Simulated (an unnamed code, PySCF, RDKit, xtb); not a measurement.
# GeSiPH5O: from the formula to a structure, part 2 of 3

Task: start from the formula GeSiPH5O, draw up candidate structures, narrow them down in stages, and characterise the one that lies lowest at 298.15 K.

xtb, the unnamed code and PySCF; isolated molecules.

## 7. Ranking at PBE0-D3(BJ)/pcseg-1

```csv
label,spin,r2SCAN-D4/def2-SVP (kcal/mol),"PBE0-D3(BJ)/pcseg-1, relaxed (kcal/mol)",time
c912,singlet,0.0,0.0,67 s
c409ar,singlet,14.9,19.2,23 s
c455ar,singlet,16.7,19.9,39 s
```

c912: Bond lengths: Ge1–O2 1.819 Å, Ge1–P3 2.394 Å, O2–Si4 1.669 Å, Si4–H5 1.494 Å, P3–H6 1.427 Å, Si4–H7 1.488 Å, Si4–H8 1.493 Å, P3–H9 1.427 Å. Some angles: Ge1–O2–Si4 139.3°, O2–Ge1–P3 98.8°, Ge1–P3–H6 95.8°, Ge1–P3–H9 93.5°, O2–Si4–H5 110.2°, O2–Si4–H7 108.5°, O2–Si4–H8 110.5°, H6–P3–H9 95.7°, H5–Si4–H7 109.5°, H5–Si4–H8 108.4°.

c409ar: Bond lengths: Ge1–O2 1.941 Å, Ge1–P3 2.315 Å, Ge1–Si4 2.281 Å, O2–Si4 1.671 Å, P3–H5 1.427 Å, P3–H6 1.430 Å, Ge1–H7 1.539 Å, Si4–H8 1.490 Å, Si4–H9 1.489 Å. Some angles: Ge1–O2–Si4 77.9°, O2–Ge1–P3 106.6°, O2–Ge1–Si4 45.8°, P3–Ge1–Si4 124.9°, Ge1–Si4–O2 56.3°, O2–Ge1–H7 107.1°, P3–Ge1–H7 110.3°, Si4–Ge1–H7 122.5°, Ge1–P3–H5 94.6°, Ge1–P3–H6 92.8°.

c455ar: Bond lengths: Ge1–O2 1.808 Å, Ge1–P3 2.372 Å, Ge1–Si4 2.321 Å, P3–Si4 2.301 Å, O2–H5 0.966 Å, Ge1–H6 1.524 Å, Si4–H7 1.488 Å, Si4–H8 1.488 Å, P3–H9 1.431 Å. Some angles: O2–Ge1–P3 117.1°, O2–Ge1–Si4 123.2°, P3–Ge1–Si4 58.7°, Ge1–P3–Si4 59.5°, Ge1–Si4–P3 61.8°, Ge1–O2–H5 111.8°, O2–Ge1–H6 105.7°, P3–Ge1–H6 117.5°, Si4–Ge1–H6 126.8°, Ge1–P3–H9 89.0°.

## 8. Vibrations and thermal terms

The lowest few in one piece go on as finalists. Harmonic vibrations at PBE0-D3(BJ)/pcseg-1 test each finalist and give the zero-point energy and the thermal terms. The first, c912:

input.yaml reads:

```yaml
basis:
  gaussian:
    orbitals: pcseg-1.json
crystal:
  periodic: [false, false, false]
  atoms:
    - {symbol: Ge, position_ang: [-0.344961, -1.571534, -0.010588]}
    - {symbol: O, position_ang: [0.616056, -0.153076, 0.599298]}
    - {symbol: P, position_ang: [-1.798163, -0.408862, -1.516621]}
    - {symbol: Si, position_ang: [0.686839, 1.503220, 0.407833]}
    - {symbol: H, position_ang: [-0.472842, 2.150505, 1.091233]}
    - {symbol: H, position_ang: [-2.238618, 0.564182, -0.569894]}
    - {symbol: H, position_ang: [1.956176, 1.993508, 1.010571]}
    - {symbol: H, position_ang: [0.642862, 1.863832, -1.040742]}
    - {symbol: H, position_ang: [-2.882790, -1.311505, -1.305709]}
phonons: {}
hamiltonian:
  xc: {name: PBE0}
  dispersion: d3bj
scf:
  lower_state_search: "off"
```

The basis set pcseg-1 is read from a file made from the Basis Set Exchange's data (not shown).

Command:

```bash
dft run input.yaml --threads 2 --pin off --max-ram 4350MiB --events-out events.jsonl --progress --plain --runs-dir runs
```

Standard output, shortened:

```text
Warning: RAYON_NUM_THREADS=2 ignored (pool sized by the plan → 2); use --threads N
Functional definition: PBE0
  name "PBE0"
[...]
1038 factors; integrals over basis functions are off by at most 2.5e-4 eV
[...]
mean field -75790.17326046 eV, -2785.2374948975 hartree, gradient 5.0e-6 eV, S^2 0.000000; 0 other end points of the search recorded, 0 dependent functions left out
[...]
Atom 7 at     0.642862     1.863832    -1.040742 Å, force    -0.000155     0.000306     0.000277 eV/Å
Atom 8 at    -2.882790    -1.311505    -1.305709 Å, force     0.001403    -0.000038    -0.000232 eV/Å
Dipole moment:    -0.149646    -0.072903     0.086800 e Å
Vibrations: 72.57 90.33 103.07 166.17 191.53 320.19 438.53 481.80 611.86 714.67 719.53 925.98 950.60 953.40 988.68 1090.01 2242.36 2244.44 2273.39 2421.50 2441.90 cm⁻¹, zero-point energy 1.267273 eV
Checks for a lower state left out: stability, starts, cluster_reference, orbital_swaps, neighbouring_geometries, increment
```

It took 1.9 min on 2 threads of AMD EPYC 7R43 (Zen 3), shared host; peak memory 0.22 GiB.

## 9. Thermal terms of the finalists

At 298.15 K and 1 atm, ideal gas, rigid rotor and harmonic oscillator:

| label | SMILES | spin | point group | lowest mode (cm⁻¹) | zero-point (kcal/mol) | G − E (kcal/mol) |
| --- | --- | --- | --- | --- | --- | --- |
| c912 | [SiH3][O][Ge][PH2] ‡ | singlet | C1 | 73 | 29.2 | 7.6 |
| c409ar | [PH2][Ge@@H]1[O][SiH2]1 | singlet | C1 | 87 | 29.3 | 8.7 |
| c455ar | [OH][Ge@@H]1[SiH2][P@H]1 | singlet | C1 | 109 | 30.1 | 9.5 |

Chiral structures get −RT ln 2 for their mirror image.

‡ marks the bonded skeleton alone, with all bonds drawn single: no Lewis structure was assigned that passes a check against the bond lengths.

## 10. The final energy

Each finalist gets a single point at CCSD(T)/def2-SVP + MP2/def2-TZVPP - MP2/def2-SVP.

c912, CCSD(T)/def2-SVP:

input.yaml reads:

```yaml
crystal:
  periodic: [false, false, false]
  atoms:
    - symbol: Ge
      position_ang: [-0.344961, -1.571534, -0.010588]
    - symbol: O
      position_ang: [0.616056, -0.153076, 0.599298]
    - symbol: P
      position_ang: [-1.798163, -0.408862, -1.516621]
    - symbol: Si
      position_ang: [0.686839, 1.503220, 0.407833]
    - symbol: H
      position_ang: [-0.472842, 2.150505, 1.091233]
    - symbol: H
      position_ang: [-2.238618, 0.564182, -0.569894]
    - symbol: H
      position_ang: [1.956176, 1.993508, 1.010571]
    - symbol: H
      position_ang: [0.642862, 1.863832, -1.040742]
    - symbol: H
      position_ang: [-2.882790, -1.311505, -1.305709]
basis:
  gaussian:
    orbitals: def2-SVP
correlation:
  method: ccsd_t
  frozen_orbitals: {O: 1, Si: 5, Ge: 9, H: 0, P: 5}
```

Command:

```bash
dft run input.yaml --threads 2 --pin off --max-ram 4350MiB --events-out events.jsonl --progress --plain --runs-dir runs
```

Standard output, shortened:

```text
Warning: RAYON_NUM_THREADS=2 ignored (pool sized by the plan → 2); use --threads N
Functional definition: HF
  name "HF"
[...]
1026 factors; integrals over basis functions are off by at most 1.2e-3 eV
[...]
mean field -75711.18773201 eV, -2782.3348302651 hartree, gradient 2.3e-6 eV, S^2 0.000000; 0 other end points of the search recorded, 0 dependent functions left out
20 core orbitals not correlated: weight in the atoms' cores, before any rotation towards them, 1.000 or more for the frozen orbitals, at most 0.000 for the correlated occupied ones
reference -75711.18773201 eV, -2782.3348302651 hartree; 17, 17 occupied and 70, 70 virtual orbitals, 1026 factors
second order -16.75794606 eV of doubles, -0.00000000 eV of singles
cycle   1  -17.18407917 eV  change   -4.3e-1 eV  update   1.3e-1
[...]
cycle  12  -17.95066463 eV  change   -1.5e-5 eV  update   1.0e-5
perturbative correction -0.54185916 eV, -0.0199129568 hartree
Total energy: -75729.68025580 eV, -2783.0144179799 hartree
```

It took 11 s on 2 threads of AMD EPYC 7R43 (Zen 3), shared host; peak memory 0.44 GiB.

## 11. c912 at MP2/def2-TZVPP

input.yaml reads:

```yaml
crystal:
  periodic: [false, false, false]
  atoms:
    - {symbol: Ge, position_ang: [-0.344961, -1.571534, -0.010588]}
    - {symbol: O, position_ang: [0.616056, -0.153076, 0.599298]}
    - {symbol: P, position_ang: [-1.798163, -0.408862, -1.516621]}
    - {symbol: Si, position_ang: [0.686839, 1.503220, 0.407833]}
    - {symbol: H, position_ang: [-0.472842, 2.150505, 1.091233]}
    - {symbol: H, position_ang: [-2.238618, 0.564182, -0.569894]}
    - {symbol: H, position_ang: [1.956176, 1.993508, 1.010571]}
    - {symbol: H, position_ang: [0.642862, 1.863832, -1.040742]}
    - {symbol: H, position_ang: [-2.882790, -1.311505, -1.305709]}
basis:
  gaussian:
    orbitals: def2-TZVPP
correlation:
  method: mp2
  frozen_orbitals: {O: 1, Si: 5, Ge: 9, H: 0, P: 5}
```

Command:

```bash
dft run input.yaml --threads 2 --pin off --max-ram 4350MiB --events-out events.jsonl --progress --plain --runs-dir runs
```

Standard output, shortened:

```text
Warning: RAYON_NUM_THREADS=2 ignored (pool sized by the plan → 2); use --threads N
[... 2 set-up lines as earlier in the session ...]
[...]
1391 factors; integrals over basis functions are off by at most 1.2e-3 eV
[...]
mean field -75727.19853000 eV, -2782.9232162386 hartree, gradient 2.9e-6 eV, S^2 0.000000; 0 other end points of the search recorded, 0 dependent functions left out
20 core orbitals not correlated: weight in the atoms' cores, before any rotation towards them, 1.000 or more for the frozen orbitals, at most 0.000 for the correlated occupied ones
reference -75727.19853000 eV, -2782.9232162386 hartree; 17, 17 occupied and 196, 196 virtual orbitals, 1391 factors
second order -20.41722465 eV of doubles, -0.00000000 eV of singles
Total energy: -75747.61575465 eV, -2783.6735354053 hartree
```

Wall time 7.8 s (2 threads of AMD EPYC 7R43 (Zen 3), shared host); peak memory 0.58 GiB.

## 12. c409ar at CCSD(T)/def2-SVP

input.yaml reads:

```yaml
crystal:
  periodic: [false, false, false]
  atoms:
    - {symbol: Ge, position_ang: [-0.113460, -1.468780, 0.500917]}
    - {symbol: O, position_ang: [-1.556591, -1.562976, 1.795163]}
    - {symbol: P, position_ang: [-1.103886, -1.219735, -1.576562]}
    - {symbol: Si, position_ang: [-0.662632, -0.269991, 2.362052]}
    - {symbol: H, position_ang: [-1.190136, 0.201791, -1.493717]}
    - {symbol: H, position_ang: [0.156503, -1.193657, -2.250908]}
    - {symbol: H, position_ang: [0.646319, -2.805358, 0.572176]}
    - {symbol: H, position_ang: [-1.271345, 1.084976, 2.248805]}
    - {symbol: H, position_ang: [0.031332, -0.432362, 3.669946]}
basis:
  gaussian:
    orbitals: def2-SVP
correlation:
  method: ccsd_t
  frozen_orbitals: {O: 1, Si: 5, Ge: 9, H: 0, P: 5}
```

Command:

```bash
dft run input.yaml --threads 2 --pin off --max-ram 4350MiB --events-out events.jsonl --progress --plain --runs-dir runs
```

Standard output, shortened:

```text
Warning: RAYON_NUM_THREADS=2 ignored (pool sized by the plan → 2); use --threads N
[... 2 set-up lines as earlier in the session ...]
[...]
1025 factors; integrals over basis functions are off by at most 1.3e-3 eV
[...]
mean field -75709.77592345 eV, -2782.2829472577 hartree, gradient 1.8e-6 eV, S^2 0.000000; 0 other end points of the search recorded, 0 dependent functions left out
20 core orbitals not correlated: weight in the atoms' cores, before any rotation towards them, 1.000 or more for the frozen orbitals, at most 0.000 for the correlated occupied ones
reference -75709.77592345 eV, -2782.2829472577 hartree; 17, 17 occupied and 70, 70 virtual orbitals, 1025 factors
second order -17.25405798 eV of doubles, -0.00000000 eV of singles
cycle   1  -17.48046270 eV  change   -2.3e-1 eV  update   1.3e-1
[...]
cycle  10  -18.26611155 eV  change    1.1e-5 eV  update   2.2e-5
perturbative correction -0.60716147 eV, -0.0223127723 hartree
Total energy: -75728.64919647 eV, -2782.9765272481 hartree
```

Wall time 9.9 s (2 threads of AMD EPYC 7R43 (Zen 3), shared host); peak memory 0.44 GiB.

## 13. Free energies and the winner

Energies in kcal/mol from c912; G adds the thermal terms to the CCSD(T)/def2-SVP + MP2/def2-TZVPP - MP2/def2-SVP energy. The columns left of the relaxed level are at the tight-binding geometries, except for labels with r, relaxed at the screening level.

```csv
label,SMILES,spin,r2SCAN-D4/def2-SVP,PBE0-D3(BJ)/pcseg-1,HF/def2-SVP,MP2/def2-SVP,CCSD(T)/def2-SVP + MP2/def2-TZVPP - MP2/def2-SVP,G,share at equilibrium,T1
c912,[SiH3][O][Ge][PH2] ‡,singlet,0.0,0.0,0.0,0.0,0.0,0.0,100.0 %,0.016
c409ar,[PH2][Ge@@H]1[O][SiH2]1,singlet,14.9,19.2,32.6,21.1,19.8,20.8,< 0.1 %,0.015
c455ar,[OH][Ge@@H]1[SiH2][P@H]1,singlet,16.7,19.9,34.5,24.1,24.6,26.5,< 0.1 %,0.013
```

‡ marks the bonded skeleton alone, with all bonds drawn single: no Lewis structure was assigned that passes a check against the bond lengths.

Lowest found: c912, `[SiH3][O][Ge][PH2]` ‡, a singlet of point group C1. Bond lengths: Ge1–O2 1.819 Å, Ge1–P3 2.394 Å, O2–Si4 1.669 Å, Si4–H5 1.494 Å, P3–H6 1.427 Å, Si4–H7 1.488 Å, Si4–H8 1.493 Å, P3–H9 1.427 Å. Some angles: Ge1–O2–Si4 139.3°, O2–Ge1–P3 98.8°, Ge1–P3–H6 95.8°, Ge1–P3–H9 93.5°, O2–Si4–H5 110.2°, O2–Si4–H7 108.5°, O2–Si4–H8 110.5°, H6–P3–H9 95.7°, H5–Si4–H7 109.5°, H5–Si4–H8 108.4°.

```xyz
9

Ge   -0.3450   -1.5715   -0.0106
O     0.6161   -0.1531    0.5993
P    -1.7982   -0.4089   -1.5166
Si    0.6868    1.5032    0.4078
H    -0.4728    2.1505    1.0912
H    -2.2386    0.5642   -0.5699
H     1.9562    1.9935    1.0106
H     0.6429    1.8638   -1.0407
H    -2.8828   -1.3115   -1.3057
```

‡ marks the bonded skeleton alone, with all bonds drawn single: no Lewis structure was assigned that passes a check against the bond lengths.

## 14. Density, orbitals and dipole (PBE0/def2-TZVPD)

input.yaml reads:

```yaml
crystal:
  periodic: [false, false, false]
  atoms:
    - symbol: Ge
      position_ang: [-0.344961, -1.571534, -0.010588]
    - symbol: O
      position_ang: [0.616056, -0.153076, 0.599298]
    - symbol: P
      position_ang: [-1.798163, -0.408862, -1.516621]
    - symbol: Si
      position_ang: [0.686839, 1.503220, 0.407833]
    - symbol: H
      position_ang: [-0.472842, 2.150505, 1.091233]
    - symbol: H
      position_ang: [-2.238618, 0.564182, -0.569894]
    - symbol: H
      position_ang: [1.956176, 1.993508, 1.010571]
    - symbol: H
      position_ang: [0.642862, 1.863832, -1.040742]
    - symbol: H
      position_ang: [-2.882790, -1.311505, -1.305709]
basis:
  gaussian: {orbitals: def2-TZVPD}
hamiltonian: {xc: {name: PBE0}}
output: {forces: true, orbitals: {seedname: orbitals}}
```

Command:

```bash
dft run input.yaml --threads 2 --pin off --max-ram 4350MiB --events-out events.jsonl --progress --plain --runs-dir runs
```

Standard output, shortened:

```text
Warning: RAYON_NUM_THREADS=2 ignored (pool sized by the plan → 2); use --threads N
[... 2 set-up lines as earlier in the session ...]
[...]
1453 factors; their error is unknown
[...]
mean field -75799.58045156 eV, -2785.5832027937 hartree, gradient 7.9e-5 eV, S^2 0.000000; 0 other end points of the search recorded, 0 dependent functions left out
[...]
reference -75799.58048852 eV, -2785.5832041522 hartree; 37, 37 occupied and 188, 188 virtual orbitals, 1453 factors
[...]
Atom 4 at    -0.472842     2.150505     1.091233 Å, force     0.089617    -0.048074    -0.035917 eV/Å
Atom 5 at    -2.238618     0.564182    -0.569894 Å, force     0.036293    -0.118466    -0.069775 eV/Å
Atom 6 at     1.956176     1.993508     1.010571 Å, force    -0.075647    -0.041781    -0.035277 eV/Å
Atom 7 at     0.642862     1.863832    -1.040742 Å, force     0.013484    -0.029227     0.096921 eV/Å
Atom 8 at    -2.882790    -1.311505    -1.305709 Å, force     0.106093     0.094855     0.010742 eV/Å
Dipole moment:    -0.114590    -0.119998     0.060598 e Å
```

Wall time 10 s (2 threads of AMD EPYC 7R43 (Zen 3), shared host); peak memory 0.73 GiB.

[end of part 2 of 3]
